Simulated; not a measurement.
# MgBe2Te3: from a guess to a relaxed structure

The task: take a trial cell of MgBe2Te3 to zero force and stress.

Computed with an electronic-structure code (DFT PBE, scalar-relativistic, plane waves, PAW, unless a step's input says otherwise).

### 1 The starting structure

The structure is hexagonal, space group P6/mmm (No. 191). Conventional cell: a = 6.362 Å, b = 6.362 Å, c = 3.740 Å, α = 90.00°, β = 90.00°, γ = 120.00°. Mg (site symmetry 6/mmm) is surrounded by 6 Be at 3.67 Å and 12 Te at 3.69 Å and 2 Mg at 3.74 Å. Around Be (site symmetry -6m2) lie 6 Te at 2.62 Å. Around Te (site symmetry mmm) lie 4 Be at 2.62 Å and 4 Te at 3.18 Å and 4 Mg at 3.69 Å.

Structure file:

```xyz
6
Lattice="6.3624 0.0000 0.0000 -3.1812 5.5100 0.0000 0.0000 0.0000 3.7399" Properties=species:S:1:pos:R:3 pbc="T T T"
Mg    0.0000    0.0000    1.8699
Be    0.0000    3.6733    1.8699
Be    3.1812    1.8367    1.8699
Te   -1.5906    2.7550    0.0000
Te    3.1812    0.0000    0.0000
Te    1.5906    2.7550    0.0000
```

The cell is invented: species swapped into a database cell of TmB2Rh3 (P6/mmm, No. 191), with Mg on the Tm sites, Be on the B sites and Te on the Rh sites. Its size is a rough estimate.

### 2 Probe: one point on a coarse mesh

The input, input.yaml:

```yaml
crystal:
  lattice:
    - [6.36239913, 0.0, 0.0]
    - [-3.18119956, 5.50999927, 0.0]
    - [0.0, 0.0, 3.73988431]
  atoms:
    - { symbol: Mg, position: [0.0, 0.0, 0.5] }
    - { symbol: Be, position: [0.33333333, 0.66666667, 0.5] }
    - { symbol: Be, position: [0.66666667, 0.33333333, 0.5] }
    - { symbol: Te, position: [0.0, 0.5, 0.0] }
    - { symbol: Te, position: [0.5, 0.0, 0.0] }
    - { symbol: Te, position: [0.5, 0.5, 0.0] }
basis:
  ecutwfc: 420
kpoints:
  mp_grid: { grid: [3, 3, 6] }
hamiltonian:
  xc: pbe
scf:
  occupations: { method: gaussian, width: 0.1 }
  lower_state_search: "off"
output:
  forces: true
  stress: true
  eigenvalues: true
```

The run is started by

```console
$ dft run input.yaml --threads 1 --pin off --max-ram 2560MiB --backend cpu --events-out ev --progress --plain --runs-dir out
```

Log (excerpt; [...] marks lines left out):

```text
[...]
SCF converged after 7 iterations
Free energy (F): -23046.502526 eV
[...]
E sigma→0 (E₀):  -23046.494791 eV
Entropy (-TS):   -0.015470 eV (-2.578 meV/atom)
Fermi energy:    9.508470 eV
[...]
--- Forces (eV/Å), atoms counted from 1 ---
  atom   1  Mg    -0.00000000    -0.00000000     0.00000000
  atom   2  Be    -0.00000000     0.00000000     0.00000000
  atom   3  Be     0.00000000     0.00000000     0.00000000
  atom   4  Te     0.00000000     0.00000000     0.00000000
  atom   5  Te     0.00000000    -0.00000000     0.00000000
  atom   6  Te     0.00000000     0.00000000     0.00000000
[...]
--- Stress (GPa, compression-positive) ---
        9.712217      -0.000000       0.000000
       -0.000000       9.712217       0.000000
        0.000000       0.000000      -2.515382
  P = ⅓ Tr σ = 5.6364 GPa (56.364 kbar)
--- Band table (eV; the first three rows and the last of 12) ---
[...]
```

Run time: 4.7 s. Hardware: 1 thread of Intel Xeon at 2.70GHz, shared host; peak memory 0.41 GiB.

From the probe: pressure 5.6 GPa, largest force 0.00 eV/Å, gap on this mesh none (metal). A guess like this is first relaxed loosely on the coarse mesh.

### 3 Rough relaxation on the coarse mesh

Edit input.yaml of step 2 so:

```diff
@@ -25 +25,6 @@
   eigenvalues: true
+relax:
+  adjacent_minimum: "off"
+  f_tol: 0.04
+  max_steps: 70
+  cell: { stress_tol: 0.4 }
```

The run is started by

```console
$ dft run input.yaml --threads 1 --pin off --max-ram 2560MiB --backend cpu --events-out ev --progress --plain --runs-dir out
```

Log:

```text
Warning: RAYON_NUM_THREADS=1 ignored (pool sized by the plan → 1); use --threads N
Engine: dft, x86_64-unknown-linux-gnu
Pseudopotentials: kind: paw
Pseudopotential: Mg, paw, valence charge 10, recommended cutoff 420 eV (normal), Mg.paw
Pseudopotential: Be, paw, valence charge 2, recommended cutoff 420 eV (normal), Be.paw
Pseudopotential: Te, paw, valence charge 16, recommended cutoff 420 eV (normal), Te.paw
Functional definition: PBE
  parameter kappa = 0.804
  parameter beta = 0.06672455060314922
  exchange = pbe_x(kappa = kappa, mu = beta*pi^2/3)
  correlation = pbe_c(beta = beta)
Crystal: 6 atoms, lattice volume = 131.108 Å³
Basis set: ecut = 420 eV, 2593 PW (Γ), exchange–correlation on 90×90×50 points (8 copies of the dense FFT grid, shifted against one another)
Bands: 38, of which v1, the nominal top of the filled ones, is band 31 counted from 1 (30 counted from 0)
Symmetry: 24 space group operations
Space group: P6/mmm (ITA 191), of the structure as read, at distance tolerance 5.1e-5 Å
k-points: 12 of 54
Non-local potential: Mg, projectors of the file, l = 0: 3, l = 1: 2, l = 2: 1
Non-local potential: Be, projectors of the file, l = 0: 2, l = 1: 2, l = 2: 1
Non-local potential: Te, projectors of the file, l = 0: 2, l = 1: 2, l = 2: 2, l = 3: 2
PAW form: soft (Blöchl's): semilocal exchange-correlation on the pseudo side does not see the compensation charge
PAW one-centre angular grid: Mg, 110 points (default); XC on 64 Gauss nodes
PAW one-centre angular grid: Be, 110 points (default); XC on 64 Gauss nodes
PAW one-centre angular grid: Te, 590 points (default); XC on 64 Gauss nodes
Initial density: superposition of atomic densities (neutral atoms: chi_scale 0, normalization atom), corrected by the library's trained network
Initial wavefunctions: pseudopotential atomic-orbital guess
Functional: x = pbe(κ = 0.804, μ = 0.2195149727645171), c = pbe(β = 0.06672455060314922)
SCF iter   1: F=—  HF=-23046.509994 eV  |F-HF|=—  |Δ(HF+E_count)|=         —  Δρ=2.81e-3  dr2=2.35e-2  ethr=1.77e-3  ⟨swp⟩=9.3  Hψ=2152  notcnv=0
preconditioner: auto → Kerker (q_TF=auto, 2.408 Å⁻¹)  [metal: Δε(μ)=0.079 eV  Ē_g=8.065 eV  σ=0.100 eV  W_gap=0.40  n_scr=32 (ndim 8)  ℏωp=15.9 eV  f_vac=0.000  D(μ)=3.11/eV (n_scr^D=26)]
SCF iter   2: F=—  HF=-23046.504620 eV  |F-HF|=—  |Δ(HF+E_count)|=   5.37e-3  Δρ=1.72e-3  dr2=8.45e-3  ethr=3.79e-5  ⟨swp⟩=1.9  Hψ=796  notcnv=0
SCF iter   3: F=—  HF=-23046.502772 eV  |F-HF|=—  |Δ(HF+E_count)|=   1.85e-3  Δρ=4.80e-4  dr2=5.19e-4  ethr=1.36e-5  ⟨swp⟩=2.0  Hψ=593  notcnv=0
SCF iter   4: F=—  HF=-23046.502657 eV  |F-HF|=—  |Δ(HF+E_count)|=   1.16e-4  Δρ=2.21e-4  dr2=4.79e-5  ethr=8.36e-7  ⟨swp⟩=2.1  Hψ=605  notcnv=0
SCF iter   5: F=—  HF=-23046.502530 eV  |F-HF|=—  |Δ(HF+E_count)|=   1.27e-4  Δρ=6.39e-5  dr2=5.44e-6  ethr=7.73e-8  ⟨swp⟩=2.0  Hψ=757  notcnv=0
SCF iter   6: F=—  HF=-23046.502526 eV  |F-HF|=—  |Δ(HF+E_count)|=   3.59e-6  Δρ=1.37e-5  dr2=3.61e-7  ethr=8.77e-9  ⟨swp⟩=2.0  Hψ=752  notcnv=0
SCF iter   7: F=-23046.502526 eV  HF=-23046.502526 eV  |F-HF|=2.53e-8  |Δ(HF+E_count)|=   3.66e-9  Δρ=5.01e-6  dr2=3.82e-8  ethr=1.61e-10  ⟨swp⟩=9.6  Hψ=2186  notcnv=0
SCF 1 converged in 7 iterations: F = -23046.502526 eV  dr2 = 3.82e-8
relax step   1: F+E_penalty+E_count = -23046.50252605 eV  Δ(F+E_penalty+E_count) = +0.000e0 eV  max|allowed force component| = 8.481e-18 eV/Å  Δτ_max = 0.0000 Å  P = +5.636 GPa  Ω = 131.108 Å³  (7 SCF iters, dr2 threshold 1.00e-7 eV, accepted)
Crystal: 6 atoms, lattice volume = 141.116 Å³
Basis set: ecut = 420 eV, 2725 PW (Γ), exchange–correlation on 90×90×50 points (8 copies of the dense FFT grid, shifted against one another)
Initial density: handed on by an earlier stage of this run
Initial wavefunctions: those handed on with the density
iter 1 solved again at ethr=2.62e-5 eV; its pass at ethr=3.10e-3 eV (dr2=1.62e-2 eV) is discarded
SCF iter   1: F=—  HF=-23046.977226 eV  |F-HF|=—  |Δ(HF+E_count)|=         —  Δρ=3.17e-3  dr2=1.62e-2  ethr=2.62e-5  ⟨swp⟩=1.9  Hψ=2900  notcnv=0
preconditioner: auto → Resta (q_TF=auto, 2.379 Å⁻¹)  ε∞=4.8  [insulator: Δε(μ)=0.183 eV  Ē_g=7.834 eV  σ=0.100 eV  W_gap=0.61  n_scr=32 (ndim 8)  ℏωp=15.3 eV  f_vac=0.000  D(μ)=3.91/eV (n_scr^D=32)  ε∞_Penn≈4.8]
SCF iter   2: F=—  HF=-23046.975564 eV  |F-HF|=—  |Δ(HF+E_count)|=   1.66e-3  Δρ=1.81e-3  dr2=4.58e-3  ethr=2.62e-5  ⟨swp⟩=1.0  Hψ=456  notcnv=0
SCF iter   3: F=—  HF=-23046.975599 eV  |F-HF|=—  |Δ(HF+E_count)|=   3.51e-5  Δρ=2.49e-4  dr2=8.32e-5  ethr=7.39e-6  ⟨swp⟩=2.0  Hψ=584  notcnv=0
SCF iter   4: F=—  HF=-23046.975516 eV  |F-HF|=—  |Δ(HF+E_count)|=   8.31e-5  Δρ=8.05e-5  dr2=1.07e-5  ethr=1.34e-7  ⟨swp⟩=2.1  Hψ=764  notcnv=0
SCF iter   5: F=—  HF=-23046.975517 eV  |F-HF|=—  |Δ(HF+E_count)|=   9.21e-7  Δρ=2.33e-5  dr2=6.35e-7  ethr=1.73e-8  ⟨swp⟩=2.0  Hψ=818  notcnv=0
SCF iter   6: F=-23046.975516 eV  HF=-23046.975516 eV  |F-HF|=4.21e-9  |Δ(HF+E_count)|=   3.98e-7  Δρ=5.07e-6  dr2=4.19e-8  ethr=9.68e-10  ⟨swp⟩=6.2  Hψ=1960  notcnv=0
SCF 2 converged in 6 iterations: F = -23046.975516 eV  dr2 = 4.19e-8
relax step   2: F+E_penalty+E_count = -23046.97551639 eV  Δ(F+E_penalty+E_count) = -4.730e-1 eV  max|allowed force component| = 3.315e-17 eV/Å  Δτ_max = 0.0000 Å  P = +0.638 GPa  Ω = 141.116 Å³  energy of the carried Pulay correction = -1.689e-3 eV  (6 SCF iters, dr2 threshold 6.00e-7 eV, accepted)
Crystal: 6 atoms, lattice volume = 141.404 Å³
Basis set: ecut = 420 eV, 2771 PW (Γ), exchange–correlation on 90×90×50 points (8 copies of the dense FFT grid, shifted against one another)
iter 1 solved again at ethr=9.92e-5 eV; its pass at ethr=3.10e-3 eV (dr2=6.15e-2 eV) is discarded
SCF iter   1: F=—  HF=-23047.050055 eV  |F-HF|=—  |Δ(HF+E_count)|=         —  Δρ=3.05e-3  dr2=6.20e-2  ethr=9.92e-5  ⟨swp⟩=1.9  Hψ=2413  notcnv=0
preconditioner: auto → Kerker (q_TF=auto, 2.378 Å⁻¹)  [metal: Δε(μ)=0.050 eV  Ē_g=7.867 eV  σ=0.100 eV  W_gap=0.27  n_scr=32 (ndim 8)  ℏωp=15.3 eV  f_vac=0.000  D(μ)=3.11/eV (n_scr^D=14)]
SCF iter   2: F=—  HF=-23047.043136 eV  |F-HF|=—  |Δ(HF+E_count)|=   6.92e-3  Δρ=1.83e-3  dr2=2.28e-2  ethr=9.92e-5  ⟨swp⟩=1.0  Hψ=456  notcnv=0
preconditioner: auto → Resta (q_TF=auto, 2.378 Å⁻¹)  ε∞=4.8  [insulator: Δε(μ)=0.192 eV  Ē_g=7.851 eV  σ=0.100 eV  W_gap=0.62  n_scr=32 (ndim 8)  ℏωp=15.3 eV  f_vac=0.000  D(μ)=3.22/eV (n_scr^D=14)  ε∞_Penn≈4.8]
SCF iter   3: F=—  HF=-23047.039158 eV  |F-HF|=—  |Δ(HF+E_count)|=   3.98e-3  Δρ=2.15e-4  dr2=6.58e-5  ethr=3.68e-5  ⟨swp⟩=1.9  Hψ=506  notcnv=0
SCF iter   4: F=—  HF=-23047.039127 eV  |F-HF|=—  |Δ(HF+E_count)|=   3.19e-5  Δρ=7.50e-5  dr2=8.39e-6  ethr=1.06e-7  ⟨swp⟩=2.0  Hψ=828  notcnv=0
SCF iter   5: F=—  HF=-23047.039126 eV  |F-HF|=—  |Δ(HF+E_count)|=   1.21e-7  Δρ=2.35e-5  dr2=1.05e-6  ethr=1.35e-8  ⟨swp⟩=2.0  Hψ=825  notcnv=0
SCF iter   6: F=-23047.039126 eV  HF=-23047.039126 eV  |F-HF|=1.20e-8  |Δ(HF+E_count)|=   5.12e-8  Δρ=5.15e-6  dr2=4.57e-8  ethr=9.68e-10  ⟨swp⟩=7.2  Hψ=2057  notcnv=0
SCF 3 converged in 6 iterations: F = -23047.039126 eV  dr2 = 4.57e-8
relax step   3: F+E_penalty+E_count = -23047.03912634 eV  Δ(F+E_penalty+E_count) = -6.361e-2 eV  max|allowed force component| = 1.118e-17 eV/Å  Δτ_max = 0.0000 Å  P = +1.124 GPa  Ω = 141.404 Å³  energy of the carried Pulay correction = -1.790e-3 eV  (6 SCF iters, dr2 threshold 6.00e-7 eV, accepted)
Crystal: 6 atoms, lattice volume = 143.266 Å³
Basis set: ecut = 420 eV, 2795 PW (Γ), exchange–correlation on 90×90×50 points (8 copies of the dense FFT grid, shifted against one another)
iter 1 solved again at ethr=6.60e-6 eV; its pass at ethr=3.10e-3 eV (dr2=4.09e-3 eV) is discarded
SCF iter   1: F=—  HF=-23047.051826 eV  |F-HF|=—  |Δ(HF+E_count)|=         —  Δρ=9.18e-4  dr2=4.17e-3  ethr=6.60e-6  ⟨swp⟩=1.8  Hψ=2482  notcnv=0
preconditioner: auto → Resta (q_TF=auto, 2.373 Å⁻¹)  ε∞=4.8  [insulator: Δε(μ)=0.140 eV  Ē_g=7.771 eV  σ=0.100 eV  W_gap=0.55  n_scr=32 (ndim 8)  ℏωp=15.2 eV  f_vac=0.000  D(μ)=3.44/eV (n_scr^D=26)  ε∞_Penn≈4.8]
SCF iter   2: F=—  HF=-23047.051030 eV  |F-HF|=—  |Δ(HF+E_count)|=   7.96e-4  Δρ=3.15e-4  dr2=2.90e-4  ethr=6.60e-6  ⟨swp⟩=1.6  Hψ=468  notcnv=0
SCF iter   3: F=—  HF=-23047.050905 eV  |F-HF|=—  |Δ(HF+E_count)|=   1.24e-4  Δρ=1.15e-4  dr2=2.69e-5  ethr=4.68e-7  ⟨swp⟩=2.0  Hψ=637  notcnv=0
SCF iter   4: F=—  HF=-23047.050903 eV  |F-HF|=—  |Δ(HF+E_count)|=   2.60e-6  Δρ=3.03e-5  dr2=3.17e-6  ethr=4.33e-8  ⟨swp⟩=2.2  Hψ=642  notcnv=0
SCF iter   5: F=-23047.050902 eV  HF=-23047.050902 eV  |F-HF|=8.11e-9  |Δ(HF+E_count)|=   5.39e-7  Δρ=7.27e-6  dr2=1.01e-7  ethr=9.68e-10  ⟨swp⟩=6.9  Hψ=2033  notcnv=0
SCF 4 converged in 5 iterations: F = -23047.050902 eV  dr2 = 1.01e-7
relax step   4: F+E_penalty+E_count = -23047.05090233 eV  Δ(F+E_penalty+E_count) = -1.178e-2 eV  max|allowed force component| = 4.125e-17 eV/Å  Δτ_max = 0.0000 Å  P = +0.311 GPa  Ω = 143.266 Å³  energy of the carried Pulay correction = -2.067e-3 eV  (5 SCF iters, dr2 threshold 6.00e-7 eV, accepted)
Basis set: ecut = 420 eV, 2795 PW (Γ), exchange–correlation on 96×96×48 points (8 copies of the dense FFT grid, shifted against one another)
Initial wavefunctions: pseudopotential atomic-orbital guess (no wavefunctions were taken with the density)
iter 1 solved again at ethr=4.31e-6 eV; its pass at ethr=3.10e-3 eV (dr2=2.67e-3 eV) is discarded
SCF iter   1: F=—  HF=-23047.052095 eV  |F-HF|=—  |Δ(HF+E_count)|=         —  Δρ=3.23e-4  dr2=4.28e-6  ethr=4.31e-6  ⟨swp⟩=2.7  Hψ=3137  notcnv=0
eigensolver tolerance schedule: the retry pair's looser diagonalisation over-reported the residual by 623.13 of it (diagonalisation noise at 6.51 of the residual, at the tolerance the schedule requests for it); recorded, not acted on — ethr = c·dr2/N_el stays at c = 1.0e-1
preconditioner: auto → Resta (q_TF=auto, 2.373 Å⁻¹)  ε∞=4.8  [insulator: Δε(μ)=0.158 eV  Ē_g=7.773 eV  σ=0.100 eV  W_gap=0.63  n_scr=32 (ndim 8)  ℏωp=15.2 eV  f_vac=0.000  D(μ)=3.38/eV (n_scr^D=26)  ε∞_Penn≈4.8]
SCF iter   2: F=—  HF=-23047.052937 eV  |F-HF|=—  |Δ(HF+E_count)|=   8.42e-4  Δρ=1.63e-4  dr2=1.08e-6  ethr=6.90e-9  ⟨swp⟩=2.8  Hψ=918  notcnv=0
SCF iter   3: F=—  HF=-23047.053191 eV  |F-HF|=—  |Δ(HF+E_count)|=   2.54e-4  Δρ=1.86e-5  dr2=3.10e-8  ethr=1.74e-9  ⟨swp⟩=2.0  Hψ=676  notcnv=0
SCF iter   4: F=-23047.053194 eV  HF=-23047.053194 eV  |F-HF|=7.64e-10  |Δ(HF+E_count)|=   3.12e-6  Δρ=1.36e-6  dr2=3.12e-9  ethr=6.19e-12  ⟨swp⟩=7.3  Hψ=2261  notcnv=0
SCF 5 converged in 4 iterations: F = -23047.053194 eV  dr2 = 3.12e-9
relax step   5: F+E_penalty+E_count = -23047.05319382 eV  Δ(F+E_penalty+E_count) = -2.291e-3 eV  max|allowed force component| = 2.930e-17 eV/Å  Δτ_max = 0.0000 Å  P = +0.317 GPa  Ω = 143.266 Å³  stress off target by 3.79e-1 GPa  SCF on the basis re-selected at this cell (its energy is not comparable with the rows above)  (4 SCF iters)
basis re-selected at this cell: Δ(F+E_penalty+E_count) = -2.291e-3 eV, ΔP = +0.006 GPa vs the last step (what re-selecting the basis moved, of the pressure what is left beyond the Pulay correction that the steps carried, after the strain that the cell walked since its last selection, with what the two solves' SCF thresholds leave and, on support functions, any second-order correction that the steps lacked; it is no measure of the basis error at this ecutwfc). The dense FFT grid was sized anew with the basis: this SCF ran on 48×48×24 points, the steps before it on 45×45×25, so part of this shift can come from that change (see relax.cell in the input reference). This SCF's stress stands 3.79e-1 GPa from its target on what of the cell is left free (relax.cell.stress_tol is 4.00e-1 GPa) and its largest allowed force component is 2.93e-17 eV/Å (relax.f_tol is 4.00e-2 eV/Å): within both
SCF converged after 4 iterations
Free energy (F): -23047.053194 eV
Harris-Foulkes:  -23047.053194 eV  (|F-HF|=7.64e-10)
Internal energy: -23047.036275 eV  (E = F + TS)
E sigma→0 (E₀):  -23047.044734 eV
Entropy (-TS):   -0.016919 eV (-2.820 meV/atom)
Fermi energy:    8.266672 eV
--- Per-component energies (eV) ---
  E_band       = -1140.935237
  E_kinetic    = 651.118029
  E_local      = -5616.067687  (includes V_loc(G=0)·N_el)
  E_nonlocal   = -824.753172
  E_hartree    = 3104.812239
  E_xc         = -437.831187
  E_vxc        = -386.971600  (∫ρ·V_xc dr)
  E_paw        = -14399.944331  (= ΣΔE_a)
  E_vpaw       = -1173.884567  (= ΣTr[D̂ρ^β])
  E_aug_tail   = -0.000598  (compensation charges beyond the density's cutoff)
  E_ewald      = -5524.369568
  E_smearing   = -0.016919  (= −TS)
  E_closure    = -0.000000  (closes the sum)
  Σ components = -23047.053194   (vs F -23047.053194, Δ=0.00e0)
--- Forces (eV/Å), atoms counted from 1 ---
  atom   1  Mg    -0.00000000    -0.00000000     0.00000000
  atom   2  Be     0.00000000     0.00000000     0.00000000
  atom   3  Be    -0.00000000    -0.00000000     0.00000000
  atom   4  Te     0.00000000     0.00000000     0.00000000
  atom   5  Te    -0.00000000     0.00000000     0.00000000
  atom   6  Te     0.00000000     0.00000000     0.00000000
  max |Σ_I F_I| component: 4.63e-18 eV/Å
--- Stress (GPa, compression-positive) ---
        0.378915      -0.000000       0.000000
       -0.000000       0.378915       0.000000
        0.000000       0.000000       0.193225
  P = ⅓ Tr σ = 0.3170 GPa (3.170 kbar)
--- Band table (eV; the first three rows and the last of 12) ---
  k-point 0: bands = ["-68.6403", "-35.4015", "-35.4015", "-35.3926", "-28.8726", "-28.8576", "-28.8576", "-28.8497", "-28.8397", "-28.8397", "-28.8370", "-28.8370", "-28.8223", "-28.8188", "-28.8171", "-28.8171", "-28.8093", "-28.8093", "-28.8060", "-5.0845", "-3.0047", "-3.0047", "0.8144", "3.3766", "3.3766", "5.9361", "6.2568", "7.9502", "7.9502", "8.4589", "8.9406", "8.9406", "9.8030", "10.7790", "11.6558", "11.6558", "12.4490", "13.4910"]
  k-point 1: bands = ["-68.6403", "-35.4014", "-35.4014", "-35.3936", "-28.8712", "-28.8567", "-28.8567", "-28.8510", "-28.8410", "-28.8410", "-28.8365", "-28.8365", "-28.8193", "-28.8188", "-28.8139", "-28.8139", "-28.8103", "-28.8103", "-28.8070", "-4.8665", "-2.7757", "-2.7757", "1.0252", "3.6535", "3.6535", "4.4606", "6.3005", "6.9307", "6.9307", "8.2264", "8.2264", "8.6441", "9.1078", "10.8363", "12.1390", "12.1390", "12.7075", "12.7075"]
  k-point 2: bands = ["-68.6402", "-35.4013", "-35.4013", "-35.3955", "-28.8689", "-28.8553", "-28.8553", "-28.8535", "-28.8434", "-28.8434", "-28.8358", "-28.8358", "-28.8186", "-28.8128", "-28.8124", "-28.8124", "-28.8089", "-28.8068", "-28.8068", "-4.3301", "-2.2082", "-2.2082", "1.5473", "2.2805", "4.3824", "4.3824", "4.5795", "4.5795", "7.1508", "7.2335", "8.9121", "8.9121", "9.0669", "9.8524", "9.8524", "10.7285", "11.7971", "13.7519"]
  k-point 11: bands = ["-68.6402", "-35.4012", "-35.4012", "-35.3965", "-28.8560", "-28.8560", "-28.8497", "-28.8497", "-28.8470", "-28.8443", "-28.8422", "-28.8322", "-28.8322", "-28.8138", "-28.8118", "-28.8118", "-28.8065", "-28.8065", "-28.8041", "-3.1799", "-3.1799", "-1.9072", "2.1686", "2.1686", "3.4069", "4.3900", "4.3900", "5.3999", "7.4488", "7.4488", "8.0403", "8.1537", "8.2370", "8.2370", "10.3565", "10.7209", "11.9803", "11.9803"]
--- Relaxed structure (4 steps of the walk, 4 accepted, 1 SCFs on fresh bases) ---
  F+E_penalty+E_count = -23047.05319382 eV   max|allowed force component| = 2.930e-17 eV/Å   (the final SCF, on the basis selected at the relaxed cell)
  cell:  # Å, volume = 143.2665 Å³
    - [6.805579358811912, -3.087831419386295e-9, 0.0]
    - [-3.4027896767318158, 5.893804613746044, 0.0]
    - [0.0, 0.0, 3.5717718687970232]
  atoms:
    - { symbol: Mg, position: [-6.443404346329155e-35, -3.301150776424022e-35, 0.5] }
    - { symbol: Be, position: [0.3333333333333333, 0.6666666666666666, 0.5] }
    - { symbol: Be, position: [0.6666666666666667, 0.33333333333333326, 0.5] }
    - { symbol: Te, position: [0.0, 0.5, 0.0] }
    - { symbol: Te, position: [0.5000000000000001, 0.0, 0.0] }
    - { symbol: Te, position: [0.5000000000000001, 0.5000000000000001, 0.0] }
```

Run time: 22 s. Hardware: 1 thread of Intel Xeon at 2.70GHz, shared host; peak memory 0.43 GiB.

Relaxation path:

| step | E - E(step 1) (eV/cell) | largest force component (eV/Å) | pressure (GPa) | volume (Å³) |
| --- | --- | --- | --- | --- |
| 1 | 0.0000 | 0.0000 | 5.64 | 131.11 |
| 2 | -0.4730 | 0.0000 | 0.64 | 141.12 |
| 3 | -0.5366 | 0.0000 | 1.12 | 141.40 |
| 4 | -0.5484 | 0.0000 | 0.31 | 143.27 |
| 5 | -0.5507 | 0.0000 | 0.32 | 143.27 |

Step 1 is the start. Step 5 repeats the geometry before it on a plane-wave basis chosen anew for that cell, so its energy need not be comparable with the rows above.

|  | before | after | change |
| --- | --- | --- | --- |
| a (Å) | 6.362 | 6.806 | +7.0 % |
| b (Å) | 6.362 | 6.806 | +7.0 % |
| c (Å) | 3.740 | 3.572 | -4.5 % |
| volume (Å³/atom) | 21.85 | 23.88 | +9.3 % |
| shortest distance (Å) | 2.621 | 2.655 | +1.3 % |
| space group (0.01 Å) | P6/mmm | P6/mmm | same |

The run keeps the 24 symmetry operations of the start, so it could not have lowered the symmetry.

(Continued in part 2 of 2.)
